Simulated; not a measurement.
**Th2Ge (antifluorite): response to moved atoms and strain**

How does Th2Ge (antifluorite) push back when it is distorted? Each run changes the relaxed cell in one way. This structure was made by substitution into a known type, so it needn't be the compound's stable form.

Program: an electronic-structure code. Level of theory: DFT PBEsol, scalar-relativistic, plane waves, PAW. These are calculated values, not measurements.

1 further run of the same task is left out (set aside as unsound or not needed).

### 1 Starting point

Symmetry: Fm-3m, No. 225, cubic system. Conventional cell: a = 7.021 Å, b = 7.021 Å, c = 7.021 Å, α = 90.00°, β = 90.00°, γ = 90.00°. Th (site symmetry -43m) is surrounded by 4 Ge at 3.04 Å. Ge (site symmetry m-3m) has 8 Th at 3.04 Å as nearest neighbours.

Structure file:

```
CELL_PARAMETERS angstrom
0.00000 3.51065 3.51065
3.51065 0.00000 3.51065
3.51065 3.51065 0.00000
ATOMIC_POSITIONS crystal
Th 0.25000 0.25000 0.25000
Th 0.75000 0.75000 0.75000
Ge 0.00000 0.00000 0.00000
```

An earlier run at PBEsol left this cell at 28.845 Å³/atom and 0.00 GPa (8×8×8 mesh).

The changes: atom 1 (Th) moved 0.12 Å along x; strain e5 = -0.01, atoms carried along.

### 2 Atom 1 (Th) moved 0.12 Å along x

File input.yaml:

```yaml
crystal:
  lattice:
    - [0.0, 3.5106499171, 3.5106499171]
    - [3.5106499171, 0.0, 3.5106499171]
    - [3.5106499171, 3.5106499171, 0.0]
  atoms:
    - { symbol: Th, position: [0.2329091475, 0.2670908525, 0.2670908525] }
    - { symbol: Th, position: [0.75, 0.75, 0.75] }
    - { symbol: Ge, position: [0.0, 0.0, 0.0] }
basis:
  ecutwfc: 420
  ecutrho_ratio: 4
kpoints:
  mp_grid: { grid: [8, 8, 8] }
hamiltonian:
  xc: pbesol
scf:
  occupations: { method: gaussian, width: 0.05 }
output:
  forces: true
  stress: true
  eigenvalues: true
  write_density: true
  write_potential: true
  elf: true
  volumetric_format: npy
```

Run with:

```
> dft run input.yaml --threads 4 --pin off --max-ram 4096MiB --backend cpu --events-out ev --progress --plain --runs-dir out
```

The program printed:

```text
Warning: RAYON_NUM_THREADS=4 ignored (pool sized by the plan → 4); use --threads N
Engine: dft, aarch64-unknown-linux-gnu
Pseudopotentials: kind: paw
Pseudopotential: Th, paw, valence charge 12, recommended cutoff 420 eV (normal), Th.paw
Pseudopotential: Ge, paw, valence charge 14, recommended cutoff 420 eV (normal), Ge.paw
Functional definition: PBEsol
  exchange = pbesol_x
  correlation = pbesol_c
Crystal: 3 atoms, lattice volume = 86.535 Å³
Basis set: ecut = 420 eV, 1687 PW (Γ), exchange–correlation on 72×72×72 points (8 copies of the dense FFT grid, shifted against one another)
Bands: 23, of which v1, the nominal top of the filled ones, is band 19 counted from 1 (18 counted from 0)
Symmetry: 4 space group operations
Space group: Imm2 (ITA 44), of the structure as read, at distance tolerance 4.4e-5 Å
k-points: 95 of 512 (time reversal used)
Non-local potential: Th, projectors of the file, l = 0: 3, l = 1: 2, l = 2: 2, l = 3: 3
Non-local potential: Ge, projectors of the file, l = 0: 2, l = 1: 2, l = 2: 3, l = 3: 1
PAW form: soft (Blöchl's): semilocal exchange-correlation on the pseudo side does not see the compensation charge
PAW frozen core: Th, regenerated for the run's functional, and the local potential with it (the file was generated under x = pbe(κ = 0.804, μ = 0.2195149727645171), c = pbe(β = 0.06672455060314922))
PAW frozen core: Ge, regenerated for the run's functional, and the local potential with it (the file was generated under x = pbe(κ = 0.804, μ = 0.2195149727645171), c = pbe(β = 0.06672455060314922))
PAW one-centre angular grid: Th, 590 points (default); XC on 64 Gauss nodes
PAW one-centre angular grid: Ge, 590 points (default); XC on 64 Gauss nodes
Initial density: superposition of atomic densities (neutral atoms: chi_scale 0, normalization atom), corrected by the library's trained network
Initial wavefunctions: pseudopotential atomic-orbital guess
Functional: x = pbesol(κ = 0.804, μ = 0.12345679012345678), c = pbesol(β = 0.046)
SCF iter   1: F=—  HF=-30366.427340 eV  |F-HF|=—  |Δ(HF+E_count)|=         —  Δρ=2.70e-3  dr2=1.00e-2  ethr=1.77e-3  ⟨swp⟩=5.2  Hψ=9506  notcnv=0
preconditioner: auto → Kerker (q_TF=auto, 2.379 Å⁻¹)  [metal: Δε(μ)=0.007 eV  Ē_g=11.169 eV  σ=0.050 eV  W_gap=0.08  n_scr=14 (ndim 8)  ℏωp=19.6 eV  f_vac=0.000  D(μ)=3.06/eV (n_scr^D=14)]
SCF iter   2: F=—  HF=-30366.423492 eV  |F-HF|=—  |Δ(HF+E_count)|=   3.85e-3  Δρ=1.56e-3  dr2=3.23e-3  ethr=2.63e-5  ⟨swp⟩=2.3  Hψ=4948  notcnv=0
SCF iter   3: F=—  HF=-30366.423078 eV  |F-HF|=—  |Δ(HF+E_count)|=   4.14e-4  Δρ=4.35e-4  dr2=4.10e-4  ethr=8.51e-6  ⟨swp⟩=2.0  Hψ=2722  notcnv=0
SCF iter   4: F=—  HF=-30366.422977 eV  |F-HF|=—  |Δ(HF+E_count)|=   1.01e-4  Δρ=1.63e-4  dr2=4.88e-5  ethr=1.08e-6  ⟨swp⟩=2.0  Hψ=3767  notcnv=0
SCF iter   5: F=—  HF=-30366.422963 eV  |F-HF|=—  |Δ(HF+E_count)|=   1.39e-5  Δρ=6.88e-5  dr2=4.98e-6  ethr=1.28e-7  ⟨swp⟩=2.0  Hψ=3798  notcnv=0
SCF iter   6: F=—  HF=-30366.422960 eV  |F-HF|=—  |Δ(HF+E_count)|=   3.14e-6  Δρ=1.77e-5  dr2=3.19e-7  ethr=1.31e-8  ⟨swp⟩=2.0  Hψ=3783  notcnv=0
SCF iter   7: F=-30366.422960 eV  HF=-30366.422960 eV  |F-HF|=1.00e-9  |Δ(HF+E_count)|=   8.81e-8  Δρ=3.97e-6  dr2=1.32e-8  ethr=2.63e-10  ⟨swp⟩=12.8  Hψ=17621  notcnv=0
SCF 1 converged in 7 iterations: F = -30366.422960 eV  dr2 = 1.32e-8
SCF converged after 7 iterations
Free energy (F): -30366.422960 eV
Harris-Foulkes:  -30366.422960 eV  (|F-HF|=1.00e-9)
Internal energy: -30366.419118 eV  (E = F + TS)
E sigma→0 (E₀):  -30366.421039 eV
Entropy (-TS):   -0.003842 eV (-1.281 meV/atom)
Fermi energy:    13.909281 eV
--- Per-component energies (eV) ---
  E_band       = -120.185107
  E_kinetic    = 564.339895
  E_local      = -3301.514131  (includes V_loc(G=0)·N_el)
  E_nonlocal   = 737.990973
  E_hartree    = 1354.168482
  E_xc         = -848.511312
  E_vxc        = -422.677058  (∫ρ·V_xc dr)
  E_paw        = -25725.730472  (= ΣΔE_a)
  E_vpaw       = -406.663720  (= ΣTr[D̂ρ^β])
  E_aug_tail   = 0.000306  (compensation charges beyond the density's cutoff)
  E_ewald      = -3148.355451
  E_core_change = 1.192593  (= ΣΔE_core)
  E_smearing   = -0.003842  (= −TS)
  E_closure    = 0.000000  (closes the sum)
  Σ components = -30366.422960   (vs F -30366.422960, Δ=0.00e0)
--- Forces (eV/Å), atoms counted from 1 ---
  atom   1  Th    -1.01112789    -0.00000000    -0.00000000
  atom   2  Th     0.56248336     0.00000000     0.00000000
  atom   3  Ge     0.44863750     0.00000000    -0.00000000
  max |Σ_I F_I| component: 7.03e-6 eV/Å
--- Stress (GPa, compression-positive) ---
        0.216296       0.000000      -0.000000
        0.000000       0.226786      -1.506294
       -0.000000      -1.506294       0.226786
  P = ⅓ Tr σ = 0.2233 GPa (2.233 kbar)
--- Band table (eV; the first three rows and the last of 95) ---
  k-point 0: bands = ["-25.9709", "-25.6847", "-10.1801", "-10.1793", "-10.1782", "-10.1388", "-10.1385", "-4.3003", "-4.2620", "-4.2524", "-3.2599", "-3.2181", "-3.2075", "4.5832", "10.2549", "10.2603", "10.2684", "12.1324", "12.1578", "12.7600", "15.5942", "15.6082", "15.6306"]
  k-point 1: bands = ["-25.9600", "-25.6953", "-10.1792", "-10.1777", "-10.1774", "-10.1388", "-10.1386", "-4.2823", "-4.2459", "-4.2224", "-3.3343", "-3.2683", "-3.2591", "4.7717", "10.1880", "10.3945", "10.3976", "12.3288", "12.3363", "13.2129", "15.4319", "15.4904", "15.5045"]
  k-point 2: bands = ["-25.9293", "-25.7253", "-10.1777", "-10.1764", "-10.1722", "-10.1387", "-10.1387", "-4.2375", "-4.1862", "-4.1335", "-3.5281", "-3.4059", "-3.3815", "5.2110", "10.2880", "10.7509", "10.7900", "12.8304", "12.8717", "14.0590", "14.9092", "15.1014", "15.1173"]
  k-point 94: bands = ["-25.8448", "-25.8063", "-10.1729", "-10.1691", "-10.1677", "-10.1396", "-10.1386", "-4.7673", "-4.6327", "-4.0530", "-3.6541", "-2.9838", "-2.9672", "5.8073", "10.9688", "11.0235", "11.7005", "13.4364", "14.0316", "14.0541", "14.4102", "14.7879", "15.0825"]
```

Wall time 8.1 s (4 threads of Arm Neoverse V1, shared host); peak memory 0.49 GiB.

In short: volume 28.845 Å³/atom, pressure 0.22 GPa, no gap.

Forces on the atoms, as numbers:

| atom | x (eV/Å) | y (eV/Å) | z (eV/Å) |
| --- | --- | --- | --- |
| Th1 | -1.011 | 0.000 | 0.000 |
| Th2 | 0.562 | 0.000 | 0.000 |
| Ge3 | 0.449 | 0.000 | 0.000 |

The maps below are laid out on this run's own conventional cell (a, b, c = 4.965, 4.965, 7.021 Å).

Density in a lattice plane of the grid's cell (edges 4.96 and 7.02 Å, at 0.000 of the third edge), which holds Th and Ge.

Ten even steps from ' ' (0.05 e/Å³) to '@' (56.53 e/Å³):
```
::..                          ..
                                
                                
                                
                                
                                
                                
                                
                                
                                
                                
                                
                                
                                
                                
                                
                                
                                
::..                          ..
@@--                          --
```
Columns run along the first of these edges and rows up along the second, over one cell in 16 and 20 even steps from the bottom left corner. Atoms in the plane (fractional): Th at (0.50, 0.27), Th at (0.50, 0.75), Ge at (0.00, 0.00).

ELF in the same plane.

Ten even steps from '0' (0.01) to '9' (0.82):
```
0135532333235531
3455325787523554
6664258999852466
7752388414883257
6532498101894235
4421489414984124
4321269999962123
4421125787521124
5542112333211245
6543212222212345
5532112454211235
4421137999731124
4421379878973124
5421498202994124
6532498101894235
7752379747973257
6664247999742466
3455423676324554
0135532232235531
2025643222346520
```
Columns run along the first of these edges and rows up along the second, over one cell in 16 and 20 even steps from the bottom left corner. Atoms in the plane (fractional): Th at (0.50, 0.27), Th at (0.50, 0.75), Ge at (0.00, 0.00).

Both are smooth fields of the valence electrons: close to the nuclei they are not physical.

Maxima of ELF outside the ion cores: 0.63 beside Ge, off the lines to its neighbours, 1.4 Å from Ge; 0.51 between the atoms, 3.0 Å from Th.

### 3 Strain e5 = -0.01, atoms carried along

File input.yaml:

```yaml
crystal:
  lattice:
    - [-0.0175532496, 3.5106499171, 3.5106499171]
    - [3.4930966675, 0.0, 3.4930966675]
    - [3.5106499171, 3.5106499171, -0.0175532496]
  atoms:
    - { symbol: Th, position: [0.25, 0.25, 0.25] }
    - { symbol: Th, position: [0.75, 0.75, 0.75] }
    - { symbol: Ge, position: [0.0, 0.0, 0.0] }
basis:
  ecutwfc: 420
  ecutrho_ratio: 4
kpoints:
  mp_grid: { grid: [8, 8, 8] }
hamiltonian:
  xc: pbesol
scf:
  occupations: { method: gaussian, width: 0.05 }
output:
  forces: true
  stress: true
  eigenvalues: true
```

Run with:

```
> dft run input.yaml --threads 4 --pin off --max-ram 4096MiB --backend cpu --events-out ev --progress --plain --runs-dir out
```

The program printed:

```text
Warning: RAYON_NUM_THREADS=4 ignored (pool sized by the plan → 4); use --threads N
Engine: dft, aarch64-unknown-linux-gnu
Pseudopotentials: kind: paw
Pseudopotential: Th, paw, valence charge 12, recommended cutoff 420 eV (normal), Th.paw
Pseudopotential: Ge, paw, valence charge 14, recommended cutoff 420 eV (normal), Ge.paw
Functional definition: PBEsol
  exchange = pbesol_x
  correlation = pbesol_c
Crystal: 3 atoms, lattice volume = 86.533 Å³
Basis set: ecut = 420 eV, 1687 PW (Γ), exchange–correlation on 72×72×72 points (8 copies of the dense FFT grid, shifted against one another)
Bands: 23, of which v1, the nominal top of the filled ones, is band 19 counted from 1 (18 counted from 0)
Symmetry: 8 space group operations
Space group: Immm (ITA 71), of the structure as read, at distance tolerance 4.4e-5 Å
k-points: 95 of 512
Non-local potential: Th, projectors of the file, l = 0: 3, l = 1: 2, l = 2: 2, l = 3: 3
Non-local potential: Ge, projectors of the file, l = 0: 2, l = 1: 2, l = 2: 3, l = 3: 1
PAW form: soft (Blöchl's): semilocal exchange-correlation on the pseudo side does not see the compensation charge
PAW frozen core: Th, regenerated for the run's functional, and the local potential with it (the file was generated under x = pbe(κ = 0.804, μ = 0.2195149727645171), c = pbe(β = 0.06672455060314922))
PAW frozen core: Ge, regenerated for the run's functional, and the local potential with it (the file was generated under x = pbe(κ = 0.804, μ = 0.2195149727645171), c = pbe(β = 0.06672455060314922))
PAW one-centre angular grid: Th, 590 points (default); XC on 64 Gauss nodes
PAW one-centre angular grid: Ge, 590 points (default); XC on 64 Gauss nodes
Initial density: superposition of atomic densities (neutral atoms: chi_scale 0, normalization atom), corrected by the library's trained network
Initial wavefunctions: pseudopotential atomic-orbital guess
Functional: x = pbesol(κ = 0.804, μ = 0.12345679012345678), c = pbesol(β = 0.046)
SCF iter   1: F=—  HF=-30366.488100 eV  |F-HF|=—  |Δ(HF+E_count)|=         —  Δρ=2.57e-3  dr2=9.57e-3  ethr=1.77e-3  ⟨swp⟩=5.3  Hψ=9522  notcnv=0
preconditioner: auto → Kerker (q_TF=auto, 2.379 Å⁻¹)  [metal: Δε(μ)=0.038 eV  Ē_g=11.174 eV  σ=0.050 eV  W_gap=0.40  n_scr=14 (ndim 8)  ℏωp=19.6 eV  f_vac=0.000  D(μ)=1.63/eV (n_scr^D=14)]
SCF iter   2: F=—  HF=-30366.484427 eV  |F-HF|=—  |Δ(HF+E_count)|=   3.67e-3  Δρ=1.50e-3  dr2=3.09e-3  ethr=2.52e-5  ⟨swp⟩=2.4  Hψ=4979  notcnv=0
SCF iter   3: F=—  HF=-30366.484049 eV  |F-HF|=—  |Δ(HF+E_count)|=   3.78e-4  Δρ=4.56e-4  dr2=4.51e-4  ethr=8.13e-6  ⟨swp⟩=2.0  Hψ=2672  notcnv=0
SCF iter   4: F=—  HF=-30366.483934 eV  |F-HF|=—  |Δ(HF+E_count)|=   1.15e-4  Δρ=1.65e-4  dr2=5.12e-5  ethr=1.19e-6  ⟨swp⟩=2.0  Hψ=3750  notcnv=0
SCF iter   5: F=—  HF=-30366.483921 eV  |F-HF|=—  |Δ(HF+E_count)|=   1.36e-5  Δρ=6.60e-5  dr2=5.07e-6  ethr=1.35e-7  ⟨swp⟩=2.0  Hψ=3781  notcnv=0
SCF iter   6: F=—  HF=-30366.483918 eV  |F-HF|=—  |Δ(HF+E_count)|=   2.83e-6  Δρ=1.60e-5  dr2=2.18e-7  ethr=1.33e-8  ⟨swp⟩=2.0  Hψ=3782  notcnv=0
SCF iter   7: F=-30366.483918 eV  HF=-30366.483918 eV  |F-HF|=1.00e-9  |Δ(HF+E_count)|=   7.60e-8  Δρ=3.89e-6  dr2=1.09e-8  ethr=2.63e-10  ⟨swp⟩=7.8  Hψ=10184  notcnv=0
SCF 1 converged in 7 iterations: F = -30366.483918 eV  dr2 = 1.09e-8
SCF converged after 7 iterations
Free energy (F): -30366.483918 eV
Harris-Foulkes:  -30366.483918 eV  (|F-HF|=1.00e-9)
Internal energy: -30366.481964 eV  (E = F + TS)
E sigma→0 (E₀):  -30366.482941 eV
Entropy (-TS):   -0.001954 eV (-0.651 meV/atom)
Fermi energy:    13.925268 eV
--- Per-component energies (eV) ---
  E_band       = -120.132976
  E_kinetic    = 564.129676
  E_local      = -3298.292297  (includes V_loc(G=0)·N_el)
  E_nonlocal   = 737.824769
  E_hartree    = 1352.722793
  E_xc         = -848.495433
  E_vxc        = -422.649000  (∫ρ·V_xc dr)
  E_paw        = -25725.653815  (= ΣΔE_a)
  E_vpaw       = -406.594074  (= ΣTr[D̂ρ^β])
  E_aug_tail   = 0.000288  (compensation charges beyond the density's cutoff)
  E_ewald      = -3149.910539
  E_core_change = 1.192593  (= ΣΔE_core)
  E_smearing   = -0.001954  (= −TS)
  E_closure    = 0.000000  (closes the sum)
  Σ components = -30366.483918   (vs F -30366.483918, Δ=0.00e0)
--- Forces (eV/Å), atoms counted from 1 ---
  atom   1  Th     0.00000000     0.06325238    -0.00000000
  atom   2  Th    -0.00000000    -0.06325238     0.00000000
  atom   3  Ge     0.00000000     0.00000000     0.00000000
  max |Σ_I F_I| component: 1.39e-17 eV/Å
--- Stress (GPa, compression-positive) ---
        0.003022       0.000000       0.335921
        0.000000       0.014759      -0.000000
        0.335921      -0.000000       0.003022
  P = ⅓ Tr σ = 0.0069 GPa (0.069 kbar)
--- Band table (eV; the first three rows and the last of 95) ---
  k-point 0: bands = ["-25.9698", "-25.6901", "-10.1781", "-10.1768", "-10.1755", "-10.1364", "-10.1364", "-4.2725", "-4.2648", "-4.2552", "-3.2387", "-3.2298", "-3.2199", "4.5852", "10.2386", "10.2575", "10.2758", "12.1291", "12.1306", "12.7705", "15.5973", "15.6146", "15.6194"]
  k-point 1: bands = ["-25.9590", "-25.7007", "-10.1776", "-10.1760", "-10.1737", "-10.1365", "-10.1365", "-4.2579", "-4.2367", "-4.2259", "-3.3060", "-3.2881", "-3.2761", "4.7632", "10.1873", "10.3816", "10.4069", "12.3137", "12.3156", "13.2236", "15.4349", "15.5048", "15.5147"]
  k-point 2: bands = ["-25.9283", "-25.7307", "-10.1763", "-10.1746", "-10.1689", "-10.1366", "-10.1365", "-4.2145", "-4.1475", "-4.1390", "-3.5077", "-3.4231", "-3.4144", "5.1778", "10.3047", "10.7442", "10.7716", "12.8276", "12.8311", "14.1095", "14.8831", "15.1243", "15.1475"]
  k-point 94: bands = ["-25.8735", "-25.7811", "-10.1713", "-10.1687", "-10.1622", "-10.1380", "-10.1359", "-4.8574", "-4.5454", "-4.5299", "-3.0470", "-3.0327", "-2.9003", "5.6913", "9.7149", "12.6573", "12.6841", "12.6851", "12.9992", "13.0466", "14.6278", "15.3474", "15.3578"]
```

It took 3.8 s on 4 threads of Arm Neoverse V1, shared host; peak memory 0.51 GiB.

This gives: volume 28.844 Å³/atom, pressure 0.01 GPa, no gap.

Forces on the atoms, as numbers:

```
atom  x (eV/Å)  y (eV/Å)  z (eV/Å)
 Th1     0.000     0.063     0.000
 Th2     0.000    -0.063     0.000
```

### 4 Results

| change | change of free energy (meV/atom) | largest force (eV/Å) | largest change of stress (GPa) |
| --- | --- | --- | --- |
| atom 1 (Th) moved 0.12 Å along x | 20.62 | 1.011 | 1.51 |
| strain e5 = -0.01, atoms carried along | 0.30 | 0.063 | 0.34 |

Moving atom 1 by 0.12 Å meets a restoring force of 1.011 eV/Å along the move, a force constant of about 8.4 eV/Å². The strain e5 = -0.01 changes that stress component by +0.34 GPa (compression positive), a ratio of 34 GPa; that is a secant over a finite strain with the atoms carried along, not the elastic constant. No change lowers the energy by more than 0.5 meV/atom; other distortions weren't tried. Spin–orbit coupling is left out, though the cell holds Th; in elements this heavy it can shift levels and gaps by tenths of an eV.
